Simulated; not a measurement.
# PaGe (ThGe-type): the equilibrium volume, part 2 of 2

At what volume is PaGe (ThGe-type) free of pressure? The cell was built by placing the elements on the sites of a structure type; the runs don't test whether it is the stable form.

DFT r²SCAN, scalar-relativistic, plane waves, PAW (the target; the first runs use scalar-relativistic PBE). The steps go on from the part before.

### 8 First run at r²SCAN

The input, input.yaml:

```yaml
crystal:
  lattice:
    - [0.0, 2.9239753685, 2.9239753685]
    - [2.9239753685, 0.0, 2.9239753685]
    - [2.9239753685, 2.9239753685, 0.0]
  atoms:
    - { symbol: Pa, position: [0.5, 0.5, 0.5], spin: 2.0 }
    - { symbol: Ge, position: [0.0, 0.0, 0.0] }
basis:
  ecutwfc: 500
  ecutrho_ratio: 4
kpoints:
  mp_grid: { grid: [10, 10, 10] }
hamiltonian:
  xc: r2scan
scf:
  occupations: { method: gaussian, width: 0.05 }
output:
  forces: true
  stress: true
  eigenvalues: true
  populations: true
magnetization:
  spin_polarized: true
```

Run with:

```bash
dft run input.yaml --threads 2 --pin off --max-ram 3072MiB --backend cpu --events-out ev --progress --plain --runs-dir out
```

The log of the run, shortened:

```text
Warning: RAYON_NUM_THREADS=2 ignored (pool sized by the plan → 2); use --threads N
Pa: projections on atomic orbitals take those of the free atom [Xe 4f14 5d10] 5f2 6s2 6p6 6d1 7s2, of charge +0.00 (hamiltonian.pseudopotentials.projection_atoms); the dataset's partial waves leave at most 6.5e-5 of an orbital's norm unspanned inside its sphere
band count auto-derived: 23 (N_el = 27.0; filled up to band 14; 19 by the electrons, moments and atoms)
[...]
Pseudopotentials: kind: paw
Pseudopotential: Pa, paw, valence charge 13, recommended cutoff 500 eV (meta_gga), Pa.paw
Pseudopotential: Ge, paw, valence charge 14, recommended cutoff 500 eV (meta_gga), Ge.paw
Functional definition: r2SCAN
[...]
Crystal: 2 atoms, lattice volume = 49.998 Å³
Basis set: ecut = 500 eV, 1243 PW (Γ), exchange–correlation on 128×128×128 points (64 copies of the dense FFT grid, shifted against one another)
Bands: 23, of which v1, the nominal top of the filled ones, is band 14 counted from 1 (13 counted from 0)
Symmetry: 48 space group operations
[...]
WARN: the starting moments were not kept: the SCF closed with an absolute magnetisation of 3.1e-6 μB, where they sum to 2 μB in size (1 site). That is at most 0.1 of that sum. Measured as dr2_m measures the in/out step, that magnetisation stands 1.1e-12 eV from none, at or under the [...]
SCF converged after 19 iterations
Magnetization: -0.0000 μB (13.5000 up, 13.5000 down)
Absolute magnetization: 0.0000 μB (∫|ρ↑−ρ↓|, with the PAW one-centre terms)
Spin contamination: 0.0000 ħ² per cell (⟨S²⟩ above its minimum at these occupations)
Per-site moments (μB) at R_I (Å): [(1.3278415290499107e-7, 1.20613983950625), (1.5673494647222012e-7, 1.20613983950625)]
Free energy (F): -17961.524777 eV
[...]
E sigma→0 (E₀):  -17961.523404 eV
Entropy (-TS):   -0.002747 eV (-1.373 meV/atom)
Fermi energy:    13.662488 eV
[...]
--- Forces (eV/Å), atoms counted from 1 ---
  atom   1  Pa     0.00000000    -0.00000000    -0.00000000
  atom   2  Ge    -0.00000000     0.00000000     0.00000000
[...]
--- Stress (GPa, compression-positive) ---
       -0.647508       0.000000      -0.000000
        0.000000      -0.647508       0.000000
        0.000000      -0.000000      -0.647508
  P = ⅓ Tr σ = -0.6475 GPa (-6.475 kbar)
--- Band table (eV; the first three rows and the last of 94) ---
[... band rows left out ...]
[...]
--- Löwdin populations: 2 sites ---
  site symbol       q [e]    m [muB]
     0     Pa     12.9132    -0.0000
     1     Ge     14.0535    -0.0000
  spilling = 0.001232 (of n_electrons = 27.000000)
```

Run time: 31 s. Hardware: 2 threads of Arm Neoverse N1, shared host; peak memory 0.59 GiB.

In short: volume 24.999 Å³/atom, pressure -0.65 GPa, no gap, no moment left.

### 9 Next volume: 24.891 Å³/atom

The input, input.yaml:

```yaml
crystal:
  lattice:
    - [0.0, 2.9197619749, 2.9197619749]
    - [2.9197619749, 0.0, 2.9197619749]
    - [2.9197619749, 2.9197619749, 0.0]
  atoms:
    - { symbol: Pa, position: [0.5, 0.5, 0.5], spin: 0.05 }
    - { symbol: Ge, position: [0.0, 0.0, 0.0] }
basis:
  ecutwfc: 500
  ecutrho_ratio: 4
kpoints:
  mp_grid: { grid: [10, 10, 10] }
hamiltonian:
  xc: r2scan
scf:
  occupations: { method: gaussian, width: 0.05 }
output:
  forces: true
  stress: true
  eigenvalues: true
  populations: true
magnetization:
  spin_polarized: true
```

Run with:

```bash
dft run input.yaml --threads 2 --pin off --max-ram 3072MiB --backend cpu --events-out ev --progress --plain --runs-dir out
```

The log of the run, shortened:

```text
Warning: where an SCF of this run starts from atoms to list the orders of its open shells, Pa (site 0, from 0) starts with 1.24 μB on its 5f shell, in the place of the 0.05 μB that the deck gives it: an open f shell starts with all that it can hold by Hund's first rule. To start from [...]
Warning: RAYON_NUM_THREADS=2 ignored (pool sized by the plan → 2); use --threads N
Pa: projections on atomic orbitals take those of the free atom [Xe 4f14 5d10] 5f2 6s2 6p6 6d1 7s2, of charge +0.00 (hamiltonian.pseudopotentials.projection_atoms); the dataset's partial waves leave at most 6.5e-5 of an orbital's norm unspanned inside its sphere
band count auto-derived: 23 (N_el = 27.0; filled up to band 14; 18 by the electrons, moments and atoms)
[...]
[... 4 set-up lines as earlier in the session ...]
[...]
Crystal: 2 atoms, lattice volume = 49.782 Å³
Basis set: ecut = 500 eV, 1243 PW (Γ), exchange–correlation on 128×128×128 points (64 copies of the dense FFT grid, shifted against one another)
[...]
WARN: the starting moments were not kept: the SCF closed with an absolute magnetisation of 3.5e-5 μB, where they sum to 0.05 μB in size (1 site). That is at most 0.1 of that sum. Measured as dr2_m measures the in/out step, that magnetisation stands 4.3e-10 eV from none, at or under the [...]
this state was not tested for a lower state beside it, because the mixer in use, unlike msr1, does not test its closes by its own steps (another_mixer; see scf.mixing.algorithm and scf.lower_state_search)
SCF converged after 21 iterations
Magnetization: -0.0000 μB (13.5000 up, 13.5000 down)
Absolute magnetization: 0.0000 μB (∫|ρ↑−ρ↓|, with the PAW one-centre terms)
Spin contamination: 0.0000 ħ² per cell (⟨S²⟩ above its minimum at these occupations)
Per-site moments (μB) at R_I (Å): [(-2.588767158203395e-5, 1.20440181464625), (1.7891295824637117e-6, 1.20440181464625)]
Free energy (F): -17961.525326 eV
[...]
E sigma→0 (E₀):  -17961.523975 eV
Entropy (-TS):   -0.002702 eV (-1.351 meV/atom)
Fermi energy:    13.730707 eV
[...]
--- Forces (eV/Å), atoms counted from 1 ---
  atom   1  Pa     0.00000000    -0.00000000     0.00000000
  atom   2  Ge    -0.00000000     0.00000000     0.00000000
[...]
--- Stress (GPa, compression-positive) ---
       -0.171199       0.000000       0.000000
       -0.000000      -0.171199      -0.000000
        0.000000       0.000000      -0.171199
  P = ⅓ Tr σ = -0.1712 GPa (-1.712 kbar)
--- Band table (eV; the first three rows and the last of 94) ---
[... band rows left out ...]
[...]
--- Löwdin populations: 2 sites ---
  site symbol       q [e]    m [muB]
     0     Pa     12.9186    -0.0000
     1     Ge     14.0482     0.0000
  spilling = 0.001231 (of n_electrons = 27.000000)
```

It took 36 s on 2 threads of Arm Neoverse N1, shared host; peak memory 0.59 GiB.

This gives: volume 24.891 Å³/atom, pressure -0.17 GPa, a metal on this mesh, no moment left.

### 10 Stepping to 24.853 Å³/atom

Changes to input.yaml since step 9:

```diff
@@ -2,5 +2,5 @@
   lattice:
-    - [0.0, 2.9197619749, 2.9197619749]
-    - [2.9197619749, 0.0, 2.9197619749]
-    - [2.9197619749, 2.9197619749, 0.0]
+    - [0.0, 2.9182688415, 2.9182688415]
+    - [2.9182688415, 0.0, 2.9182688415]
+    - [2.9182688415, 2.9182688415, 0.0]
   atoms:
```

Run with:

```bash
dft run input.yaml --threads 2 --pin off --max-ram 3072MiB --backend cpu --events-out ev --progress --plain --runs-dir out
```

The log of the run, shortened:

```text
Warning: where an SCF of this run starts from atoms to list the orders of its open shells, Pa (site 0, from 0) starts with 1.24 μB on its 5f shell, in the place of the 0.05 μB that the deck gives it: an open f shell starts with all that it can hold by Hund's first rule. To start from [...]
Warning: RAYON_NUM_THREADS=2 ignored (pool sized by the plan → 2); use --threads N
Pa: projections on atomic orbitals take those of the free atom [Xe 4f14 5d10] 5f2 6s2 6p6 6d1 7s2, of charge +0.00 (hamiltonian.pseudopotentials.projection_atoms); the dataset's partial waves leave at most 6.5e-5 of an orbital's norm unspanned inside its sphere
band count auto-derived: 23 (N_el = 27.0; filled up to band 14; 18 by the electrons, moments and atoms)
[...]
[... 4 set-up lines as earlier in the session ...]
[...]
Crystal: 2 atoms, lattice volume = 49.706 Å³
Basis set: ecut = 500 eV, 1243 PW (Γ), exchange–correlation on 128×128×128 points (64 copies of the dense FFT grid, shifted against one another)
[...]
WARN: the starting moments were not kept: the SCF closed with an absolute magnetisation of 3.9e-6 μB, where they sum to 0.05 μB in size (1 site). That is at most 0.1 of that sum. Measured as dr2_m measures the in/out step, that magnetisation stands 1.8e-12 eV from none, at or under the [...]
this state was not tested for a lower state beside it, because the mixer in use, unlike msr1, does not test its closes by its own steps (another_mixer; see scf.mixing.algorithm and scf.lower_state_search)
SCF converged after 20 iterations
Magnetization: 0.0000 μB (13.5000 up, 13.5000 down)
Absolute magnetization: 0.0000 μB (∫|ρ↑−ρ↓|, with the PAW one-centre terms)
Spin contamination: 0.0000 ħ² per cell (⟨S²⟩ above its minimum at these occupations)
Per-site moments (μB) at R_I (Å): [(1.838804567230377e-6, 1.20378589711875), (-3.701132350752659e-7, 1.20378589711875)]
Free energy (F): -17961.525369 eV
[...]
E sigma→0 (E₀):  -17961.524026 eV
Entropy (-TS):   -0.002686 eV (-1.343 meV/atom)
Fermi energy:    13.754978 eV
[...]
--- Forces (eV/Å), atoms counted from 1 ---
  atom   1  Pa     0.00000000    -0.00000000     0.00000000
  atom   2  Ge    -0.00000000     0.00000000    -0.00000000
[...]
--- Stress (GPa, compression-positive) ---
       -0.000053       0.000000       0.000000
        0.000000      -0.000053       0.000000
        0.000000      -0.000000      -0.000053
  P = ⅓ Tr σ = -0.0001 GPa (-0.001 kbar)
--- Band table (eV; the first three rows and the last of 94) ---
[... band rows left out ...]
[...]
--- Löwdin populations: 2 sites ---
  site symbol       q [e]    m [muB]
     0     Pa     12.9205     0.0000
     1     Ge     14.0463    -0.0000
  spilling = 0.001231 (of n_electrons = 27.000000)
```

Run time: 33 s. Hardware: 2 threads of Arm Neoverse N1, shared host; peak memory 0.59 GiB.

In short: volume 24.853 Å³/atom, pressure 0.00 GPa, metallic, no moment left.

### 11 Pressure against volume so far

| step | level | mesh | relaxed | volume (Å³/atom) | pressure (GPa) |
| --- | --- | --- | --- | --- | --- |
| 2 | PBE | 6×6×6 | nothing | 30.941 | -13.22 |
| 3 | PBE | 6×6×6 | nothing | 29.394 | -11.70 |
| 4 | PBE | 6×6×6 | nothing | 27.924 | -9.04 |
| 5 | PBE | 6×6×6 | nothing | 26.528 | -5.48 |
| 6 | PBE | 6×6×6 | nothing | 25.202 | -0.83 |
| 7 | PBE | 6×6×6 | nothing | 24.999 | 0.00 |
| 8 | r²SCAN | 10×10×10 | nothing | 24.999 | -0.65 |
| 9 | r²SCAN | 10×10×10 | nothing | 24.891 | -0.17 |
| 10 | r²SCAN | 10×10×10 | nothing | 24.853 | 0.00 |

How the cell compares, before and after:

| cell as typed | before | after | change |
| --- | --- | --- | --- |
| a (Å) | 4.440 | 4.127 | -7.0 % |
| b (Å) | 4.440 | 4.127 | -7.0 % |
| c (Å) | 4.440 | 4.127 | -7.0 % |
| volume (Å³/atom) | 30.941 | 24.853 | -19.7 % |
| shortest distance (Å) | 3.139 | 2.918 | -7.0 % |
| space group | Fm-3m | Fm-3m | same |

### 12 Results

The summary covers parts 1 to 2. Changes of volume or cell count from the first structure of part 1.

```
         quantity                                                                      value
           volume                                                             24.853 Å³/atom
         pressure                                                                   0.00 GPa
conventional cell  a = 5.837 Å, b = 5.837 Å, c = 5.837 Å, α = 90.00°, β = 90.00°, γ = 90.00°
  gap on the mesh                                                               none (metal)
```

What this shows: Over the 9 runs shown the cell moved from 30.94 to 24.85 Å³/atom, a change of -19.7 %, where the pressure is zero within 0.01 GPa. The largest moment went from 0.57 to 0.00 μB on the way, so the electronic state changed with volume or level. Spin–orbit coupling is left out, though the cell holds Pa; in elements this heavy it can shift levels and gaps by tenths of an eV. A run loses the moments it was seeded with; other starts can end magnetic.
